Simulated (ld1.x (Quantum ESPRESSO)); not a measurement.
# A TM potential for Te, from input to tests

Task: generate the file, and judge it by its errors in other configurations, its logarithmic derivatives, its ghosts and its cutoff.

Program: ld1.x (Quantum ESPRESSO) 7.5. Reference atom: PBE, scalar-relativistic, spherical and spin-unpolarised. All values are calculated.

**1. Starting point**

Typed settings, in words:

```
element                 : tellurium (Te, Z = 52)
type                    : norm-conserving Troullier–Martins (Kleinman–Bylander form)
frozen core             : [Kr]
valence charge          : 16
reference configuration : 4d10 5s2 5p4
partial waves           : 5s (bound): rc 1.45 bohr; 5p (bound): rc 2.30 bohr; 4d (bound): rc 1.40 bohr
local potential         : the d channel
core correction         : Bessel-smoothed model core, default radius (core density twice the valence density)
```

The outer shells as boxes (Hund's rule for the drawing; the calculation is spin-unpolarised):

```
[Kr] core
4d [↑↓][↑↓][↑↓][↑↓][↑↓]
5s [↑↓]
5p [↑↓][↑ ][↑ ]
```

**2. Generating the potential**

File Te.in:

```
 &input
   title='Te', zed=52., rel=1, dft='PBE', iswitch=3,
   config='[Kr] 4d10 5s2 5p4',
   nld=3, rlderiv=2.50, eminld=-5.0, emaxld=5.0, deld=0.02
 /
 &inputp
   pseudotype=2, tm=.true., lloc=2,
   nlcc=.true., new_core_ps=.true.,
   file_pseudopw='Te.UPF', file_wfcaegen='ae.wfc', file_wfcncgen='nc.wfc', file_beta='beta', file_chi='chi'
 /
3
5S  1  0   2.00   0.00  1.45  1.45  0.0
5P  2  1   4.00   0.00  2.30  2.30  0.0
4D  3  2  10.00   0.00  1.40  1.40  0.0
 &test
   configts(1)='4d10 5s2 5p4'
 /
```

Started as:

```sh
ld1.x < Te.in > Te.out
```

Output in Te.out (without the banner and most projector matrices):

```text
     Program LD1 v.7.5
     --------------------------- All-electron run ----------------------------

     Te
     scalar relativistic calculation

     atomic number is 52.00
     dft =PBE   lsd =0 sic =0 latt =0  beta=0.20 tr2=1.0E-14
     Exchange-correlation= PBE
                           (   1   4   3   4   0   0   0)
     mesh =1245 r(mesh) =  99.36066 a.u. xmin = -7.00 dx = 0.01250
     1 Ry =  13.60569312 eV, c = 137.03599908

     n l     nl                  e(Ry)          e(Ha)          e(eV)
     1 0     1S 1( 2.00)     -2324.7109     -1162.3555    -31629.3034
     2 0     2S 1( 2.00)      -356.4935      -178.2468     -4850.3414
     2 1     2P 1( 6.00)      -320.0125      -160.0062     -4353.9918
     3 0     3S 1( 2.00)       -70.9437       -35.4718      -965.2379
     3 1     3P 1( 6.00)       -59.0864       -29.5432      -803.9118
     4 0     4S 1( 2.00)       -12.0823        -6.0411      -164.3877
     4 1     4P 1( 6.00)        -8.4089        -4.2045      -114.4091
     3 2     3D 1(10.00)       -41.1631       -20.5816      -560.0531
     4 2     4D 1(10.00)        -3.0615        -1.5307       -41.6533
     5 0     5S 1( 2.00)        -1.1104        -0.5552       -15.1083
     5 1     5P 1( 4.00)        -0.4375        -0.2188        -5.9531

     final scf error:  2.9E-15 reached in  25 iterations

     Etot =  -13588.969734 Ry,   -6794.484867 Ha, -184887.352059 eV

     Ekin =   14238.138353 Ry,    7119.069177 Ha,  193719.741078 eV
     Encl =  -32872.472217 Ry,  -16436.236108 Ha, -447252.769178 eV
     Eh   =    5396.402958 Ry,    2698.201479 Ha,   73421.802621 eV
     Exc  =    -351.038829 Ry,    -175.519414 Ha,   -4776.126579 eV

     normalization and overlap integrals

     s(1S/1S) =  1.000000  <r> =   0.0278  <r2> =    0.0010  r(max) =   0.0178
     s(2S/2S) =  1.000000  <r> =   0.1198  <r2> =    0.0169  r(max) =   0.1014
     s(2P/2P) =  1.000000  <r> =   0.1048  <r2> =    0.0134  r(max) =   0.0810
     s(3S/3S) =  1.000000  <r> =   0.3221  <r2> =    0.1186  r(max) =   0.2934
     s(3P/3P) =  1.000000  <r> =   0.3202  <r2> =    0.1189  r(max) =   0.2861
     s(4S/4S) =  1.000000  <r> =   0.7646  <r2> =    0.6608  r(max) =   0.7038
     s(4P/4P) =  1.000000  <r> =   0.8211  <r2> =    0.7688  r(max) =   0.7399
     s(3D/3D) =  1.000000  <r> =   0.2968  <r2> =    0.1043  r(max) =   0.2372
     s(4D/4D) =  1.000000  <r> =   0.9718  <r2> =    1.1108  r(max) =   0.8076
     s(5S/5S) =  1.000000  <r> =   2.0856  <r2> =    4.9430  r(max) =   1.7972
     s(5P/5P) =  1.000000  <r> =   2.6718  <r2> =    8.2888  r(max) =   2.1679

     ------------------------ End of All-electron run ------------------------

     --------------------- Generating NC pseudopotential ---------------------

      Generating local pot.: lloc=2, matching radius rcloc =   1.4000

      Computing core charge for nlcc:

       r > 0.58 : true rho core
      Core charge pseudized with two Bessel functions
      Integrated core pseudo-charge :  15.65

      Wfc   5S  rcut= 1.453  Using Troullier-Martins method

      Wfc   5P  rcut= 2.279  Using Troullier-Martins method

     ------------------- End of pseudopotential generation -------------------

     [... the all-electron block is printed once more ...]


     Computing logarithmic derivative in   2.50309
     Computing logarithmic derivative in   2.50309
     Computing the partial wave expansion
     R is outside the sphere for l=    0 j= 0.00
     R is outside the sphere for l=    1 j= 0.00
       no projector for channel:   2

     ---------------------- Testing the pseudopotential ----------------------

     Te
     scalar relativistic calculation

     atomic number is 52.00   valence charge is 16.00
     dft =PBE   lsd =0 sic =0 latt =0  beta=0.20 tr2=1.0E-14
     mesh =1245 r(mesh) =  99.36066 xmin = -7.00 dx = 0.01250

     n l     nl             e AE (Ry)        e PS (Ry)    De AE-PS (Ry)
     3 2     4D   1(10.00)       -3.06146       -3.06147        0.00002
     1 0     5S   1( 2.00)       -1.11044       -1.11043       -0.00001
     2 1     5P   1( 4.00)       -0.43754       -0.43755        0.00000

     eps = 7.7E-15  iter = 22

     Etot =  -13588.969734 Ry,   -6794.484867 Ha, -184887.352059 eV
     Etotps =  -235.972653 Ry,    -117.986327 Ha,   -3210.571506 eV

     Ekin =     127.695419 Ry,      63.847710 Ha,    1737.384685 eV
     Encl =    -456.050548 Ry,    -228.025274 Ha,   -6204.883801 eV
     Ehrt =     159.879679 Ry,      79.939839 Ha,    2175.273848 eV
     Ecxc =     -72.946693 Ry,     -36.473347 Ha,    -992.490326 eV
     (Ecc =     -45.070248 Ry,     -22.535124 Ha,    -613.211968 eV)
     Epseu=       5.449490 Ry,       2.724745 Ha,      74.144088 eV

     ---------------------- End of pseudopotential test ----------------------
```

Wall time 1.6 s (1 thread of Neoverse-V1, shared host). This counts the later configuration tests of the new file too.

Partial waves on a coarse radial grid (AE all-electron, PS pseudo):

| r (bohr) | 5s AE | 5s PS | 5p AE | 5p PS |
| --- | --- | --- | --- | --- |
| 0.115 | -0.0952 | 0.0660 | -0.0228 | 0.0029 |
| 0.230 | 0.2604 | 0.1250 | 0.1985 | 0.0115 |
| 0.345 | 0.0683 | 0.1712 | 0.0552 | 0.0260 |
| 0.460 | -0.2469 | 0.2025 | -0.1682 | 0.0468 |
| 0.575 | -0.3950 | 0.2216 | -0.2947 | 0.0741 |
| 0.690 | -0.3547 | 0.2359 | -0.3010 | 0.1084 |
| 0.805 | -0.1954 | 0.2557 | -0.2212 | 0.1498 |
| 0.920 | 0.0116 | 0.2914 | -0.0958 | 0.1985 |
| 1.035 | 0.2185 | 0.3523 | 0.0443 | 0.2539 |
| 1.150 | 0.4000 | 0.4424 | 0.1805 | 0.3150 |
| 1.265 | 0.5459 | 0.5519 | 0.3028 | 0.3795 |
| 1.380 | 0.6545 | 0.6546 | 0.4068 | 0.4446 |
| 1.495 | 0.7289 | 0.7289 | 0.4916 | 0.5067 |
| 1.610 | 0.7741 | 0.7741 | 0.5581 | 0.5622 |
| 1.725 | 0.7951 | 0.7951 | 0.6080 | 0.6082 |
| 1.840 | 0.7969 | 0.7969 | 0.6434 | 0.6428 |
| 1.955 | 0.7839 | 0.7839 | 0.6660 | 0.6657 |
| 2.070 | 0.7599 | 0.7599 | 0.6779 | 0.6779 |
| 2.185 | 0.7278 | 0.7278 | 0.6809 | 0.6809 |
| 2.300 | 0.6903 | 0.6903 | 0.6766 | 0.6766 |
| 2.415 | 0.6495 | 0.6495 | 0.6664 | 0.6664 |
| 2.530 | 0.6070 | 0.6070 | 0.6515 | 0.6515 |
| 2.645 | 0.5640 | 0.5640 | 0.6331 | 0.6331 |
| 2.760 | 0.5214 | 0.5214 | 0.6119 | 0.6119 |
| 2.875 | 0.4800 | 0.4800 | 0.5887 | 0.5887 |
| 2.990 | 0.4403 | 0.4403 | 0.5643 | 0.5643 |

(Part 1 of 2 ends here.)
